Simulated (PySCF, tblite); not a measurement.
**C₅H₁₀GeO₂Si: geometry, infrared bands and NMR shifts**

Wanted: the infrared bands and NMR shifts of C₅H₁₀GeO₂Si (`CC#[C][Ge@@]1([O][SiH3])[CH2]C[O]1`), by calculation.

Programs: tblite 0.8.0 and PySCF 2.14.0, with density-fitted response routines of our own. Each step states its level of theory. These are calculated values for one molecule in the gas phase, unless marked as measured. Atoms are numbered from 0 throughout.

## (1) Starting geometry

19 atoms, charge 0, multiplicity 1; geometry from: force field or distance geometry start.

Bonds of the start (Å): C0–C1 1.49, C1–C2 1.19, C2–Ge3 1.89, Ge3–O4 1.74, O4–Si5 1.68, Ge3–C6 1.94, C6–C7 1.51, C7–O8 1.39, O8–Ge3 1.78, C0–H9 1.10, C0–H10 1.11, C0–H11 1.11, Si5–H12 1.48, Si5–H13 1.46, Si5–H14 1.50, C6–H15 1.09, C6–H16 1.12, C7–H17 1.09, C7–H18 1.12.

## (2) Geometry optimisation with GFN2-xTB

The job: settings as JSON, then the geometry in Å.

```
{"job": {"kind": "relax", "xc": "GFN2-xTB", "basis": "xTB"}, "charge": 0, "multiplicity": 1}
C      3.711500    -0.673500     0.088500
C      2.238300    -0.464600     0.127800
C      1.056800    -0.326500     0.181500
Ge    -0.819100    -0.110800     0.215700
O     -1.446700     1.508300     0.046600
Si    -0.341400     2.771000     0.043900
C     -1.835900    -1.360600    -0.864400
C     -2.662900    -1.409000     0.399300
O     -1.660500    -1.200300     1.344300
H      4.050700    -0.151300    -0.820300
H      3.951300    -1.751000    -0.025200
H      4.150200    -0.277200     1.023100
H     -0.561300     3.537600    -1.204600
H      1.061400     2.392600     0.180600
H     -0.772000     3.728700     1.111200
H     -2.287100    -0.865400    -1.726700
H     -1.304200    -2.325000    -1.058600
H     -3.393400    -0.601000     0.430200
H     -3.145500    -2.412700     0.499600
```

The run is started by

```sh
OMP_NUM_THREADS=1 python probes_run.py task.json out
```

This one command runs all jobs of the session in turn.

Log:

```text
step      E/eV     max force
  0    -749.94071    2.966
  1    -750.11238    4.795
  2    -750.30620    1.618
  3    -750.39809    0.700
  4    -750.49791    0.768
  5    -750.56546    0.896
  6    -750.62398    0.592
  7    -750.66340    0.471
  8    -750.68666    0.387
  9    -750.70941    0.338
 10    -750.73434    0.354
 11    -750.75649    0.348
 12    -750.77313    0.309
 13    -750.78568    0.229
 14    -750.79735    0.261
 15    -750.80893    0.244
 16    -750.81720    0.189
 17    -750.82339    0.185
 18    -750.83107    0.259
 19    -750.84088    0.288
 20    -750.85062    0.242
 21    -750.85724    0.141
 22    -750.86110    0.121
 23    -750.86450    0.151
 24    -750.86879    0.171
 25    -750.87317    0.134
 26    -750.87659    0.119
 27    -750.87921    0.126
 28    -750.88219    0.156
 29    -750.88589    0.168
 30    -750.88972    0.164
 31    -750.89294    0.136
 32    -750.89542    0.133
 33    -750.89725    0.101
 34    -750.89846    0.074
 35    -750.89927    0.062
 36    -750.90007    0.092
 37    -750.90117    0.131
 38    -750.90255    0.138
 39    -750.90397    0.106
 40    -750.90532    0.088
 41    -750.90687    0.095
 42    -750.90885    0.108
 43    -750.91099    0.097
 44    -750.91281    0.087
 45    -750.91433    0.100
 46    -750.91594    0.108
 47    -750.91783    0.103
 48    -750.91961    0.108
 49    -750.92082    0.114
 50    -750.92239    0.104
 51    -750.92457    0.125
 52    -750.92805    0.127
 53    -750.93119    0.121
 54    -750.93375    0.110
 55    -750.93593    0.136
 56    -750.93778    0.129
 57    -750.93923    0.150
 58    -750.94034    0.062
 59    -750.94110    0.074
 60    -750.94167    0.083
 61    -750.94217    0.092
 62    -750.94254    0.055
 63    -750.94291    0.038
 64    -750.94324    0.048
 65    -750.94366    0.053
 66    -750.94411    0.067
 67    -750.94456    0.056
 68    -750.94494    0.037
 69    -750.94525    0.045
 70    -750.94553    0.046
 71    -750.94580    0.040
 72    -750.94605    0.035
 73    -750.94626    0.040
 74    -750.94651    0.046
 75    -750.94686    0.055
 76    -750.94735    0.065
 77    -750.94784    0.045
 78    -750.94817    0.039
 79    -750.94839    0.046
 80    -750.94861    0.048
 81    -750.94887    0.040
 82    -750.94906    0.032
 83    -750.94919    0.032
 84    -750.94930    0.030
 85    -750.94944    0.039
 86    -750.94960    0.034
 87    -750.94974    0.032
 88    -750.94984    0.026
 89    -750.94995    0.027
 90    -750.95006    0.025
 91    -750.95015    0.030
 92    -750.95022    0.026
 93    -750.95029    0.026
 94    -750.95035    0.019
 95    -750.95042    0.018
 96    -750.95051    0.026
 97    -750.95063    0.028
 98    -750.95083    0.035
 99    -750.95108    0.040
100    -750.95129    0.027
101    -750.95142    0.024
102    -750.95153    0.024
103    -750.95171    0.037
104    -750.95201    0.049
105    -750.95240    0.054
106    -750.95275    0.057
107    -750.95305    0.047
108    -750.95335    0.046
109    -750.95369    0.049
110    -750.95397    0.036
111    -750.95413    0.027
112    -750.95422    0.021
113    -750.95431    0.025
114    -750.95443    0.028
115    -750.95454    0.026
116    -750.95464    0.019
117    -750.95472    0.020
118    -750.95480    0.019
119    -750.95488    0.023
120    -750.95495    0.015
121    -750.95499    0.019
122    -750.95502    0.017
123    -750.95505    0.012
124    -750.95509    0.014
125    -750.95514    0.016
126    -750.95519    0.023
127    -750.95525    0.021
128    -750.95531    0.021
129    -750.95536    0.018
130    -750.95541    0.015
131    -750.95545    0.017
132    -750.95550    0.025
133    -750.95556    0.027
134    -750.95562    0.017
135    -750.95570    0.018
136    -750.95578    0.021
137    -750.95587    0.029
138    -750.95597    0.032
139    -750.95608    0.022
140    -750.95619    0.028
141    -750.95631    0.030
142    -750.95648    0.040
143    -750.95670    0.042
144    -750.95698    0.046
145    -750.95724    0.039
146    -750.95745    0.035
147    -750.95761    0.029
148    -750.95774    0.031
149    -750.95784    0.027
150    -750.95794    0.021
151    -750.95801    0.021
152    -750.95806    0.012
153    -750.95808    0.010
```

Along the way: (not every step is listed)

| step | energy from step 0 (eV) | largest force (eV/Å) |
| --- | --- | --- |
| 0 | 0.0000 | 2.9662 |
| 1 | -0.1717 | 4.7946 |
| 2 | -0.3655 | 1.6183 |
| 3 | -0.4574 | 0.7004 |
| 4 | -0.5572 | 0.7677 |
| 5 | -0.6248 | 0.8963 |
| 6 | -0.6833 | 0.5922 |
| 7 | -0.7227 | 0.4710 |
| 8 | -0.7459 | 0.3865 |
| 22 | -0.9204 | 0.1213 |
| 36 | -0.9594 | 0.0924 |
| 50 | -0.9817 | 0.1036 |
| 64 | -1.0025 | 0.0481 |
| 78 | -1.0075 | 0.0388 |
| 92 | -1.0095 | 0.0263 |
| 106 | -1.0120 | 0.0573 |
| 120 | -1.0142 | 0.0149 |
| 134 | -1.0149 | 0.0175 |
| 148 | -1.0170 | 0.0314 |
| 149 | -1.0171 | 0.0275 |
| 150 | -1.0172 | 0.0214 |
| 151 | -1.0173 | 0.0212 |
| 152 | -1.0174 | 0.0119 |
| 153 | -1.0174 | 0.0095 |

Distances of close pairs at the start and the end, largest changes first:

| bond | before (Å) | after (Å) | change (Å) |
| --- | --- | --- | --- |
| Ge3–C7 | 2.262 | 2.414 | +0.151 |
| Ge3–C6 | 1.940 | 2.000 | +0.060 |
| O4–Si5 | 1.678 | 1.625 | -0.053 |
| C0–C1 | 1.488 | 1.444 | -0.044 |
| Ge3–O8 | 1.780 | 1.819 | +0.039 |
| Si5–H14 | 1.497 | 1.463 | -0.034 |
| C7–O8 | 1.393 | 1.427 | +0.034 |
| C6–H16 | 1.118 | 1.086 | -0.032 |

The next job starts from the end point, and lists it.

## (3) Vibrational analysis with GFN2-xTB

The job: settings as JSON, then the geometry in Å.

```
{"job": {"kind": "ir", "xc": "GFN2-xTB", "basis": "xTB"}, "charge": 0, "multiplicity": 1}
C      3.873762    -0.987063     0.251550
C      2.462919    -0.725345     0.089778
C      1.284822    -0.507076    -0.047010
Ge    -0.583731    -0.136253    -0.232294
O     -0.733404     1.564144    -0.578006
Si    -0.597080     3.080002    -0.008774
C     -2.061712    -1.271572    -0.958302
C     -2.524396    -1.370259     0.500389
O     -1.555921    -0.616511     1.228780
H      4.436975    -0.475745    -0.528138
H      4.062288    -2.057783     0.184903
H      4.205210    -0.627482     1.224692
H     -1.194153     3.857366    -1.094516
H      0.825399     3.379943     0.178435
H     -1.325338     3.219968     1.252151
H     -2.763500    -0.756665    -1.609115
H     -1.780161    -2.226115    -1.393951
H     -3.513921    -0.936165     0.659969
H     -2.527864    -2.398138     0.871998
```

Log:

```text
mode    cm-1     km/mol
  1     -14.2      0.02
  2      17.3      0.98
  3      44.7      0.27
  4      53.4      0.26
  5      54.5      3.13
  6      72.1      3.51
  7      93.2      0.80
  8     137.1      4.51
  9     199.3     15.26
 10     213.8     31.65
 11     226.3     26.06
 12     309.7      2.77
 13     319.5      4.37
 14     332.3      4.00
 15     407.1     87.09
 16     432.2    114.19
 17     515.2     67.32
 18     605.9     58.71
 19     630.3     64.24
 20     679.3     86.98
 21     727.6     19.30
 22     757.3    226.83
 23     783.0    221.07
 24     816.9    500.08
 25     892.3     44.71
 26     924.3    458.88
 27     976.7     30.09
 28    1010.7     10.34
 29    1013.3     11.12
 30    1033.4     37.93
 31    1058.0      0.28
 32    1115.3      3.50
 33    1133.5      0.78
 34    1186.4      0.41
 35    1285.7      4.39
 36    1375.5      5.10
 37    1417.7      2.53
 38    1438.5      9.35
 39    1439.0      9.61
 40    1499.7      3.26
 41    2216.2    331.33
 42    2243.3    363.88
 43    2254.5    125.40
 44    2295.6    210.42
 45    2928.0     49.75
 46    2951.3     63.48
 47    2998.8     14.23
 48    3006.7     38.30
 49    3013.1     10.73
 50    3014.3     10.81
 51    3018.4     13.69
```

Which atoms move in the most intense modes:

| cm⁻¹ | km/mol | atoms |
| --- | --- | --- |
| 757 | 226.8 | H12 60 %, H14 17 %, H13 16 % |
| 783 | 221.1 | H13 45 %, H14 44 % |
| 817 | 500.1 | H12 30 %, H13 29 %, H14 26 %, Si5 13 % |
| 924 | 458.9 | O4 71 %, Si5 19 % |
| 2216 | 331.3 | H13 88 % |
| 2243 | 363.9 | H14 56 %, H12 36 % |
| 2254 | 125.4 | H12 60 %, H14 33 % |
| 2296 | 210.4 | C1 55 %, C2 44 % |

## (4) Shielding tensors: PBE0/pcSseg-1

Settings changed since step 3:

```diff
@@ -1,2 +1,2 @@
-{"job": {"kind": "ir", "xc": "GFN2-xTB", "basis": "xTB"}, "charge": 0, "multiplicity": 1}
+{"job": {"kind": "nmr", "xc": "PBE0", "basis": "pcSseg-1"}, "charge": 0, "multiplicity": 1}
 C      3.873762    -0.987063     0.251550
```

Level: GIAO PBE0/pcSseg-1 NMR shielding, non-relativistic, gas phase.

Log:

```text
coarse grid: 74808 points
cycle   1  E = -2712.1659892254  dE =  5.088e-01  |g| = 1.406e+00  |ddm| = 4.688e+00
cycle   2  E = -2711.7009473143  dE =  4.650e-01  |g| = 2.115e+00  |ddm| = 2.678e+00
cycle   3  E = -2712.4173103026  dE = -7.164e-01  |g| = 2.969e-01  |ddm| = 1.976e+00
cycle   4  E = -2712.4329195344  dE = -1.561e-02  |g| = 9.795e-02  |ddm| = 3.124e-01
cycle   5  E = -2712.4343066316  dE = -1.387e-03  |g| = 2.807e-02  |ddm| = 9.237e-02
cycle   6  E = -2712.4344494659  dE = -1.428e-04  |g| = 1.157e-02  |ddm| = 2.636e-02
cycle   7  E = -2712.4344760929  dE = -2.663e-05  |g| = 3.919e-03  |ddm| = 1.072e-02
cycle   8  E = -2712.4344795930  dE = -3.500e-06  |g| = 1.262e-03  |ddm| = 4.118e-03
final grid: 157144 points
cycle   9  E = -2712.4344862662  dE =  8.558e-07  |g| = 2.383e-03  |ddm| = 3.043e-03
cycle  10  E = -2712.4344822124  dE =  4.054e-06  |g| = 4.884e-03  |ddm| = 5.031e-03
cycle  11  E = -2712.4344874272  dE = -5.215e-06  |g| = 4.235e-04  |ddm| = 3.452e-03
cycle  12  E = -2712.4344874659  dE = -3.866e-08  |g| = 4.868e-05  |ddm| = 3.101e-04
cycle  13  E = -2712.4344874663  dE = -4.707e-10  |g| = 8.861e-06  |ddm| = 4.996e-05
converged SCF energy = -2712.4344874663

GIAO shielding tensors (ppm)
atom      isotropic    diamagn.    paramagn.     s11        s22        s33       span
  0 C      181.566     252.908     -71.343    172.946    173.233    198.519     25.573
  1 C       77.976     273.815    -195.839    -20.715    -12.803    267.447    288.162
  2 C      103.267     272.526    -169.259     15.287     20.699    273.816    258.528
  3 Ge    1319.983    2755.692   -1435.708   1278.437   1321.020   1360.494     82.057
  4 O      274.701     406.456    -131.755    219.018    276.695    328.390    109.371
  5 Si     390.736     880.716    -489.980    351.889    356.736    463.581    111.692
  6 C      142.093     257.514    -115.421     82.875    161.657    181.747     98.873
  7 C      120.201     244.058    -123.857     92.701    101.729    166.173     73.472
  8 O      175.980     403.886    -227.906     79.559    129.036    319.346    239.787
  9 H       29.624      28.313       1.311     24.452     27.978     36.444     11.992
 10 H       29.639      27.632       2.007     24.397     27.902     36.618     12.220
 11 H       29.613      28.986       0.627     24.522     27.947     36.370     11.848
 12 H       26.472      29.090      -2.618     22.633     24.538     32.246      9.613
 13 H       26.419      30.542      -4.123     22.425     25.497     31.336      8.911
 14 H       26.423      29.856      -3.433     22.686     24.992     31.591      8.905
 15 H       28.615      31.016      -2.401     25.016     26.371     34.459      9.443
 16 H       28.591      31.432      -2.840     24.976     26.523     34.274      9.298
 17 H       27.372      28.215      -0.842     23.386     25.357     33.374      9.988
 18 H       27.330      28.524      -1.194     23.477     25.473     33.041      9.564
```

Run time: 2.2 min. Hardware: 1 thread of Intel Xeon at 2.50GHz, shared host; peak memory 1 GiB.

Shifts follow as δ = σ(reference) − σ, with reference shieldings (ppm) from runs at the same level and on the same kind of geometry: ¹H TMS 31.72, ¹³C TMS 186.9, ²⁹Si TMS 349.2, ¹⁷O H2O 336.1, ⁷³Ge GeMe4 1331. The references are single molecules in the gas phase, so shifts against H2O, NH3, PH3, H3PO4 or CFCl3 are not on the usual liquid scales and can be off by tens of ppm. Atoms listed in one row are averaged.

| atoms | environment | σ (ppm) | δ (ppm) |
| --- | --- | --- | --- |
| C1 | alkyne carbon | 78.0 | 108.9 |
| C2 | alkyne carbon | 103.3 | 83.7 |
| C7 | sp3 CH2 bonded to O | 120.2 | 66.7 |
| C6 | sp3 CH2 bonded to Ge | 142.1 | 44.8 |
| C0 | propargylic methyl carbon | 181.6 | 5.4 |
| H12, H13, H14 | hydrogen on a silicon bonded to O | 26.44 | 5.28 |
| H18 | hydrogen on an sp3 CH2 bonded to O | 27.33 | 4.39 |
| H17 | hydrogen on an sp3 CH2 bonded to O | 27.37 | 4.34 |
| H16 | hydrogen on an sp3 CH2 bonded to Ge | 28.59 | 3.13 |
| H15 | hydrogen on an sp3 CH2 bonded to Ge | 28.62 | 3.10 |
| H9, H10, H11 | hydrogen on a propargylic methyl carbon | 29.63 | 2.09 |
| Ge3 | germanium bonded to 2 C, 2 O, in a 4-membered ring | 1320 | 11 |
| O8 | oxygen bonded to C, Ge, in a 4-membered ring | 176.0 | 160.1 |
| O4 | oxygen bonded to Ge, Si | 274.7 | 61.4 |
| Si5 | silicon bonded to O, 3 H | 390.7 | -41.6 |

Charges from the same density, by scheme (e):

| atoms | Mulliken | IAO | Hirshfeld | ESP fit |
| --- | --- | --- | --- | --- |
| C0 | -0.15 | -0.44 | -0.09 | -0.61 |
| C1 | -0.24 | 0.03 | -0.01 | 0.39 |
| C2 | -0.41 | -0.37 | -0.18 | -0.70 |
| Ge3 | 1.38 | 1.28 | 0.56 | 1.24 |
| O4 | -0.85 | -0.85 | -0.33 | -0.62 |
| Si5 | 0.72 | 0.88 | 0.38 | 0.70 |
| C6 | -0.51 | -0.53 | -0.15 | -0.77 |
| C7 | 0.12 | -0.05 | -0.01 | 0.43 |
| O8 | -0.68 | -0.64 | -0.28 | -0.62 |

Mayer bond orders: C0–C1 1.17, C1–C2 2.75, C2–Ge3 0.80, Ge3–O4 0.78, O4–Si5 0.94, Ge3–C6 0.95, C6–C7 0.97, C7–O8 0.92, O8–Ge3 0.86.

Ring of atoms Ge3, C6, C7, O8: NICS(0) -3.5, NICS(1) -0.8, NICS(1)zz 2.0 ppm (means of both faces).

## (5) Outcome

| quantity | value |
| --- | --- |
| strongest single infrared mode (GFN2-xTB) | 817 cm⁻¹, 500 km/mol |
| zero-point energy (GFN2-xTB) | 81.7 kcal/mol |
| ¹³C shifts against TMS (PBE0/pcSseg-1) | 108.9, 83.7, 66.7, 44.8, 5.4 ppm |
| ¹H shifts against TMS (PBE0/pcSseg-1, means over atoms taken as alike) | 5.28, 4.39, 4.34, 3.13, 3.10, 2.09 ppm |
| ⁷³Ge shifts against GeMe4 (PBE0/pcSseg-1) | 11 ppm |
| ¹⁷O shifts against H2O (PBE0/pcSseg-1) | 160.1, 61.4 ppm |
| ²⁹Si shifts against TMS (PBE0/pcSseg-1) | -41.6 ppm |

What this shows: Over 153 steps the energy fell by 1.017 eV; of the close pairs, Ge3–C7 changed most, 2.262 to 2.414 Å. The lowest mode is slightly imaginary (14i cm⁻¹), a soft motion within the noise of the Hessian, so the minimum is not strictly shown. The strongest single mode, at 817 cm⁻¹, moves mainly H12, H13 and H14. Unscaled tight-binding wavenumbers are off by several per cent, some by more. Its intensities can rank the bands wrongly. At PBE0/pcSseg-1: Shielding is most anisotropic at C1 (span 288 ppm, paramagnetic term -196 ppm). Spin-orbit coupling is left out, which matters for shieldings and couplings at and beside the heavy atoms.
